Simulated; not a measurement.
# Zn3SbP: a trial structure relaxed

The task: take a trial cell of Zn3SbP to zero force and stress.

Method: DFT PBE, scalar-relativistic, plane waves, PAW.

### Step 1. The system as given

It takes space group P4/mmm (No. 123, tetragonal). Conventional cell: a = 4.240 Å, b = 4.240 Å, c = 5.901 Å, α = 90.00°, β = 90.00°, γ = 90.00°. Around Zn (site symmetry mmm) lie 2 Sb at 2.12 Å and 2 P at 2.12 Å. Around Zn (site symmetry 4/mmm) lie 2 P at 2.95 Å. Around Sb (site symmetry 4/mmm) lie 4 Zn at 2.12 Å. P (site symmetry 4/mmm) is surrounded by 6 Zn at 2.12 to 2.95 Å.

Coordinates:

```
CELL_PARAMETERS angstrom
4.23993 0.00000 0.00000
0.00000 4.23993 0.00000
0.00000 0.00000 5.90101
ATOMIC_POSITIONS crystal
Zn 0.50000 0.00000 0.50000
Zn 0.00000 0.50000 0.50000
Zn 0.50000 0.50000 0.00000
Sb 0.00000 0.00000 0.50000
P 0.50000 0.50000 0.50000
```

Recipe of the guess: random cell by space group and Wyckoff sites (P4/mmm, No. 123). Lengths come from tabulated atomic sizes and are only a guess.

### Step 2. The guess as it stands, on a coarse mesh

input.yaml reads:

```yaml
crystal:
  lattice:
    - [4.239925, 0.0, 0.0]
    - [0.0, 4.239925, 0.0]
    - [0.0, 0.0, 5.90101383]
  atoms:
    - { symbol: Zn, position: [0.5, 0.0, 0.5] }
    - { symbol: Zn, position: [0.0, 0.5, 0.5] }
    - { symbol: Zn, position: [0.5, 0.5, 0.0] }
    - { symbol: Sb, position: [0.0, 0.0, 0.5] }
    - { symbol: P, position: [0.5, 0.5, 0.5] }
basis:
  ecutwfc: 420
kpoints:
  mp_grid: { grid: [4, 4, 4] }
hamiltonian:
  xc: pbe
scf:
  occupations: { method: gaussian, width: 0.1 }
  lower_state_search: "off"
output:
  forces: true
  stress: true
  eigenvalues: true
```

Launch:

```
dft run input.yaml --threads 1 --pin off --max-ram 2560MiB --backend cpu --events-out ev --progress --plain --runs-dir out
```

Log (excerpt; [...] marks lines left out):

```text
Warning: RAYON_NUM_THREADS=1 ignored (pool sized by the plan → 1); use --threads N
[...]
Pseudopotentials: kind: paw
Pseudopotential: Zn, paw, valence charge 12, recommended cutoff 420 eV (normal), Zn.paw
Pseudopotential: Sb, paw, valence charge 15, recommended cutoff 420 eV (normal), Sb.paw
Pseudopotential: P, paw, valence charge 5, recommended cutoff 420 eV (normal), P.paw
Functional definition: PBE
[...]
Crystal: 5 atoms, lattice volume = 106.082 Å³
Basis set: ecut = 420 eV, 2051 PW (Γ), exchange–correlation on 60×60×80 points (8 copies of the dense FFT grid, shifted against one another)
Bands: 34, of which v1, the nominal top of the filled ones, is band 28 counted from 1 (27 counted from 0)
Symmetry: 16 space group operations
[...]
SCF converged after 8 iterations
Free energy (F): -17185.845955 eV
[...]
E sigma→0 (E₀):  -17185.843599 eV
Entropy (-TS):   -0.004713 eV (-0.943 meV/atom)
Fermi energy:    8.407654 eV
[...]
--- Forces (eV/Å), atoms counted from 1 ---
  atom   1  Zn     0.00000000    -0.00000000    -0.00000000
  atom   2  Zn     0.00000000     0.00000000     0.00000000
  atom   3  Zn    -0.00000000    -0.00000000    -0.00000000
  atom   4  Sb     0.00000000     0.00000000     0.00000000
  atom   5  P      0.00000000    -0.00000000     0.00000000
[...]
--- Stress (GPa, compression-positive) ---
       79.699413      -0.000000      -0.000000
       -0.000000      79.699413      -0.000000
       -0.000000      -0.000000      -2.976807
  P = ⅓ Tr σ = 52.1407 GPa (521.407 kbar)
--- Band table (eV; the first three rows and the last of 18) ---
[...]
```

Wall time 1.4 s (1 thread of AMD EPYC 9R45 (Zen 5), shared host); peak memory 0.45 GiB.

Read-out: pressure 52.1 GPa, largest force 0.00 eV/Å, gap on this mesh none (metal). A guess like this is first relaxed loosely on the coarse mesh.

(Continued in part 2 of 3.)
